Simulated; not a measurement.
**CH4BClS: molecular dynamics**

Aim: follow the molecule's vibrations and see whether its bonds hold. The start is relaxed first. Runs: 250 steps of 1 fs under a Nosé-Hoover thermostat at 1000 K; 40 steps of 4 fs under a Nosé-Hoover thermostat at 500 K. SMILES of the start: CB(S)Cl.

Program: an electronic-structure code. Level of theory: RKS r2SCANh/6-31G. These are calculated values, not measurements.

## 1. Starting point

Bond lengths: C1–B2 1.554 Å, B2–S3 1.856 Å, B2–Cl4 1.785 Å, C1–H5 1.063 Å, C1–H6 1.147 Å, C1–H7 1.140 Å, S3–H8 1.370 Å. Angles: C1–B2–S3 118.8°, C1–B2–Cl4 122.4°, S3–B2–Cl4 118.8°, B2–C1–H5 114.7°, B2–C1–H6 110.9°, B2–C1–H7 109.6°, H5–C1–H6 109.1°, H5–C1–H7 108.1°, H6–C1–H7 103.9°, B2–S3–H8 93.9°.

As a file:

```xyz
8

C     0.0544    0.9935   -0.0416
B    -0.1126   -0.5119   -0.3880
S     1.0739   -1.7349    0.3478
Cl   -1.3698   -1.1004   -1.5101
H     0.8611    1.2106    0.6154
H     0.1656    1.6233   -0.9936
H    -0.9046    1.3841    0.4344
H     0.3242   -1.9213    1.4798
```

## 2. Preparing the start

File input.yaml:

```yaml
crystal:
  periodic: [false, false, false]
  atoms:
    - { symbol: C, position_ang: [0.0544, 0.9935, -0.0416] }
    - { symbol: B, position_ang: [-0.1126, -0.5119, -0.388] }
    - { symbol: S, position_ang: [1.0739, -1.7349, 0.3478] }
    - { symbol: Cl, position_ang: [-1.3698, -1.1004, -1.5101] }
    - { symbol: H, position_ang: [0.8611, 1.2106, 0.6154] }
    - { symbol: H, position_ang: [0.1656, 1.6233, -0.9936] }
    - { symbol: H, position_ang: [-0.9046, 1.3841, 0.4344] }
    - { symbol: H, position_ang: [0.3242, -1.9213, 1.4798] }
basis:
  gaussian: { orbitals: "6-31G" }
hamiltonian:
  xc: r2scanh
relax:
  f_tol: 0.02
  max_steps: 40
scf:
  lower_state_search: "off"
```

Launch:

```bash
> dft run input.yaml --threads 1 --pin off --max-ram 2048MiB --backend cpu --events-out ev --progress --plain --runs-dir out
```

Output, shortened:

```text
Warning: RAYON_NUM_THREADS=1 ignored (pool sized by the plan → 1); use --threads N
[...]
Functional definition: r2SCANh
[...]
704 factors; integrals over basis functions are off by at most 1.7e-4 eV
[...]
mean field -25132.62471127 eV, -923.6069226342 hartree, gradient 9.7e-6 eV, S^2 0.000000; 0 other end points of the search recorded, 0 dependent functions left out
[...]
reference -25132.62471803 eV, -923.6069228826 hartree; 24, 24 occupied and 28, 28 virtual orbitals, 704 factors
relax step   1: F+E_penalty+E_count = -25132.62471127 eV  Δ(F+E_penalty+E_count) = +0.000e0 eV  max|allowed force component| = 2.070e0 eV/Å  Δτ_max = 0.0000 Å  (12 SCF iters, accepted)
[...]
relax step   3: F+E_penalty+E_count = -25132.79166757 eV  Δ(F+E_penalty+E_count) = -4.805e-2 eV  max|allowed force component| = 5.343e-1 eV/Å  Δτ_max = 0.1461 Å  (18 SCF iters, accepted)
[...]
relax step   5: F+E_penalty+E_count = -25133.00574598 eV  Δ(F+E_penalty+E_count) = -1.450e-1 eV  max|allowed force component| = 1.341e0 eV/Å  Δτ_max = 0.1978 Å  (18 SCF iters, accepted)
[...]
relax step   7: F+E_penalty+E_count = -25133.29885767 eV  Δ(F+E_penalty+E_count) = -1.530e-1 eV  max|allowed force component| = 5.853e-1 eV/Å  Δτ_max = 0.2000 Å  (18 SCF iters, accepted)
[...]
relax step   9: F+E_penalty+E_count = -25133.32257093 eV  Δ(F+E_penalty+E_count) = +2.072e-3 eV  max|allowed force component| = 5.202e-1 eV/Å  Δτ_max = 0.1311 Å  (17 SCF iters, rejected (line search))
[...]
relax step  10: F+E_penalty+E_count = -25133.33933797 eV  Δ(F+E_penalty+E_count) = -1.470e-2 eV  max|allowed force component| = 1.036e-1 eV/Å  Δτ_max = 0.0656 Å  (18 SCF iters, accepted)
[...]
704 factors; integrals over basis functions are off by at most 1.9e-4 eV
mean field -25133.34220332 eV, -923.6332899807 hartree, gradient 1.1e-6 eV, S^2 0.000000; 0 other end points of the search recorded, 0 dependent functions left out
[...]
```

## 3. More of the same log: start relaxed

The log, continued, shortened:

```text
reference -25133.34221006 eV, -923.6332902286 hartree; 24, 24 occupied and 28, 28 virtual orbitals, 704 factors
relax step  11: F+E_penalty+E_count = -25133.34220332 eV  Δ(F+E_penalty+E_count) = -2.865e-3 eV  max|allowed force component| = 2.066e-2 eV/Å  Δτ_max = 0.0745 Å  (17 SCF iters, accepted)
[...]
relax step  17: F+E_penalty+E_count = -25133.34398855 eV  Δ(F+E_penalty+E_count) = -9.034e-5 eV  max|allowed force component| = 2.359e-2 eV/Å  Δτ_max = 0.0188 Å  (18 SCF iters, accepted)
[...]
relax step  18: F+E_penalty+E_count = -25133.34402856 eV  Δ(F+E_penalty+E_count) = -4.002e-5 eV  max|allowed force component| = 8.854e-3 eV/Å  Δτ_max = 0.0029 Å  (12 SCF iters, accepted)
Total energy: -25133.34403530 eV, -923.6333573050 hartree
Atom 0 at    -0.026935     0.917478     0.019179 Å, force    -0.006066     0.005961     0.004044 eV/Å
Atom 1 at    -0.247463    -0.562565    -0.398548 Å, force     0.008667    -0.006448     0.004631 eV/Å
Atom 2 at     0.469836    -2.029904     0.430426 Å, force     0.001709     0.008854     0.000892 eV/Å
Atom 3 at    -1.304077    -0.931394    -1.828452 Å, force    -0.002229    -0.000704    -0.000933 eV/Å
Atom 4 at     0.631889     1.042569     0.882273 Å, force    -0.003628     0.000861    -0.008326 eV/Å
Atom 5 at     0.390685     1.487160    -0.820978 Å, force    -0.002431    -0.003592     0.007193 eV/Å
Atom 6 at    -0.992028     1.386642     0.251512 Å, force     0.008733     0.000229    -0.002958 eV/Å
Atom 7 at     1.170293    -1.366987     1.408688 Å, force    -0.004756    -0.005162    -0.004542 eV/Å
Dipole moment:     0.273316     0.439469     0.399732 e Å
Checks for a lower state left out: stability, starts, cluster_reference, orbital_swaps, neighbouring_geometries, increment
```

Run time: 30 s. Hardware: 1 thread of Intel Xeon 6975P-C (Granite Rapids), shared host; peak memory 0.16 GiB.

Step by step:

| step | energy from step 1 (eV) | largest force component (eV/Å) |
| --- | --- | --- |
| 1 | 0.0000 | 2.0700 |
| 2 | -0.1189 | 0.5129 |
| 3 | -0.1670 | 0.5343 |
| 4 | -0.2360 | 1.1521 |
| 5 | -0.3810 | 1.3408 |
| 6 | -0.5212 | 1.0076 |
| 7 | -0.6741 | 0.5853 |
| 8 | -0.6999 | 0.3189 |
| 9x | -0.6979 | 0.5202 |
| 10 | -0.7146 | 0.1036 |
| 11 | -0.7175 | 0.0207 |
| 12 | -0.7178 | 0.1201 |
| 13 | -0.7185 | 0.0178 |
| 14 | -0.7189 | 0.0176 |
| 15x | -0.7169 | 0.1591 |
| 16 | -0.7192 | 0.0313 |
| 17 | -0.7193 | 0.0236 |
| 18 | -0.7193 | 0.0089 |

Step 1 is the start. 2 steps were tried and not accepted (9, 15; marked x where the table lists them).

After: Bond lengths: C1–B2 1.554 Å, B2–S3 1.832 Å, B2–Cl4 1.816 Å, C1–H5 1.093 Å, C1–H6 1.098 Å, C1–H7 1.098 Å, S3–H8 1.374 Å. Angles: C1–B2–S3 125.9°, C1–B2–Cl4 119.2°, S3–B2–Cl4 114.9°, B2–C1–H5 114.0°, B2–C1–H6 110.0°, B2–C1–H7 109.8°, H5–C1–H6 108.4°, H5–C1–H7 108.3°, H6–C1–H7 105.9°, B2–S3–H8 97.8°.

## 4. Run 1

250 steps of 1 fs under a Nosé-Hoover thermostat at 1000 K, from the relaxed start.

File input.yaml:

```yaml
crystal:
  periodic: [false, false, false]
  atoms:
    - { symbol: C, position_ang: [-0.026935, 0.917478, 0.019179] }
    - { symbol: B, position_ang: [-0.247463, -0.562565, -0.398548] }
    - { symbol: S, position_ang: [0.469836, -2.029904, 0.430426] }
    - { symbol: Cl, position_ang: [-1.304077, -0.931394, -1.828452] }
    - { symbol: H, position_ang: [0.631889, 1.042569, 0.882273] }
    - { symbol: H, position_ang: [0.390685, 1.48716, -0.820978] }
    - { symbol: H, position_ang: [-0.992028, 1.386642, 0.251512] }
    - { symbol: H, position_ang: [1.170293, -1.366987, 1.408688] }
basis:
  gaussian: { orbitals: "6-31G" }
hamiltonian:
  xc: r2scanh
md:
  timestep: 1.0
  n_steps: 250
  ensemble: nvt_nose_hoover
  temperature: 1000.0
  initial_velocities: maxwell_boltzmann
  seed: 967958
  nose_hoover: { tau: 300.0, chain_length: 5 }
scf:
  lower_state_search: "off"
```

Launch:

```bash
> dft run input.yaml --threads 1 --pin off --max-ram 2048MiB --backend cpu --events-out ev --progress --plain --runs-dir out
```

Output, shortened:

```text
Warning: RAYON_NUM_THREADS=1 ignored (pool sized by the plan → 1); use --threads N
[...]
Functional definition: r2SCANh
[...]
705 factors; integrals over basis functions are off by at most 1.5e-4 eV
[...]
mean field -25133.34405837 eV, -923.6333581528 hartree, gradient 5.3e-6 eV, S^2 0.000000; 0 other end points of the search recorded, 0 dependent functions left out
[...]
reference -25133.34406511 eV, -923.6333584003 hartree; 24, 24 occupied and 28, 28 virtual orbitals, 705 factors
md step     0: t =     0.00 fs  T =  1000.0 K  F+E_penalty+E_count = -25133.34405837 eV  E_kin = 0.775560 eV  conserved = -25132.56849838 eV  (12 SCF iters)
[...]
md step    18: t =    18.00 fs  T =   273.0 K  F+E_penalty+E_count = -25132.76079560 eV  E_kin = 0.211699 eV  conserved = -25132.54954107 eV  (19 SCF iters)
[...]
md step    36: t =    36.00 fs  T =   515.2 K  F+E_penalty+E_count = -25132.95122639 eV  E_kin = 0.399603 eV  conserved = -25132.55375536 eV  (18 SCF iters)
[...]
md step    54: t =    54.00 fs  T =   712.3 K  F+E_penalty+E_count = -25133.11029187 eV  E_kin = 0.552397 eV  conserved = -25132.56404181 eV  (18 SCF iters)
[...]
md step    71: t =    71.00 fs  T =   540.9 K  F+E_penalty+E_count = -25132.96751171 eV  E_kin = 0.419501 eV  conserved = -25132.55849101 eV  (18 SCF iters)
md step    72: t =    72.00 fs  T =   419.8 K  F+E_penalty+E_count = -25132.86688796 eV  E_kin = 0.325595 eV  conserved = -25132.55204173 eV  (18 SCF iters)
```

## 5. More of the same log: dynamics from the start

Output, continued, shortened:

```text
md step    73: t =    73.00 fs  T =   368.5 K  F+E_penalty+E_count = -25132.82383008 eV  E_kin = 0.285823 eV  conserved = -25132.54898157 eV  (19 SCF iters)
[...]
md step    97: t =    97.00 fs  T =   553.8 K  F+E_penalty+E_count = -25132.96828877 eV  E_kin = 0.429505 eV  conserved = -25132.55936315 eV  (17 SCF iters)
[...]
md step   121: t =   121.00 fs  T =   672.3 K  F+E_penalty+E_count = -25133.04544648 eV  E_kin = 0.521378 eV  conserved = -25132.55517452 eV  (18 SCF iters)
[...]
md step   145: t =   145.00 fs  T =   668.3 K  F+E_penalty+E_count = -25133.02694100 eV  E_kin = 0.518344 eV  conserved = -25132.55681012 eV  (18 SCF iters)
[...]
md step   169: t =   169.00 fs  T =   625.3 K  F+E_penalty+E_count = -25132.97591317 eV  E_kin = 0.484948 eV  conserved = -25132.55627645 eV  (18 SCF iters)
md step   170: t =   170.00 fs  T =   482.3 K  F+E_penalty+E_count = -25132.85843119 eV  E_kin = 0.374090 eV  conserved = -25132.55040974 eV  (18 SCF iters)
```

## 6. The output, continued: dynamics from the start

The log, continued, shortened:

```text
md step   171: t =   171.00 fs  T =   424.7 K  F+E_penalty+E_count = -25132.81136562 eV  E_kin = 0.329372 eV  conserved = -25132.54868680 eV  (18 SCF iters)
[...]
md step   191: t =   191.00 fs  T =   604.8 K  F+E_penalty+E_count = -25132.93674034 eV  E_kin = 0.469042 eV  conserved = -25132.55434902 eV  (18 SCF iters)
[...]
md step   211: t =   211.00 fs  T =   862.7 K  F+E_penalty+E_count = -25133.12422932 eV  E_kin = 0.669085 eV  conserved = -25132.56380750 eV  (18 SCF iters)
[...]
md step   231: t =   231.00 fs  T =   633.8 K  F+E_penalty+E_count = -25132.90531029 eV  E_kin = 0.491512 eV  conserved = -25132.54671622 eV  (18 SCF iters)
[...]
md step   249: t =   249.00 fs  T =   713.5 K  F+E_penalty+E_count = -25132.95350333 eV  E_kin = 0.553386 eV  conserved = -25132.55522041 eV  (18 SCF iters)
[...]
Total energy: -25133.05768783 eV, -923.6228342295 hartree
Atom 0 at    -0.013263     0.899181    -0.023153 Å, force     0.410426    -0.170798    -0.330378 eV/Å
Atom 1 at    -0.320816    -0.572780    -0.426693 Å, force     1.200676    -0.456407     0.676808 eV/Å
Atom 2 at     0.688753    -2.022124     0.331905 Å, force    -0.833397     0.950730    -0.119253 eV/Å
Atom 3 at    -1.494592    -0.925316    -1.715685 Å, force    -0.215035    -0.300758    -0.292144 eV/Å
Atom 4 at     0.109038     0.982562     1.058784 Å, force    -0.941882     0.367326     0.325499 eV/Å
Atom 5 at     1.040122     1.120698    -0.274187 Å, force    -0.214863     0.032701    -0.723585 eV/Å
Atom 6 at    -0.699362     1.612552    -0.534086 Å, force     0.558320    -0.218729     0.857836 eV/Å
Atom 7 at     1.112143    -1.300069     1.444873 Å, force     0.035756    -0.204065    -0.394783 eV/Å
Dipole moment:     0.214800     0.466152     0.340863 e Å
Checks for a lower state left out: stability, starts, cluster_reference, orbital_swaps, neighbouring_geometries, increment
```

Run time: 5.9 min. Hardware: 1 thread of Intel Xeon 6975P-C (Granite Rapids), shared host; peak memory 0.12 GiB.

(Part 1 of 2 ends here.)
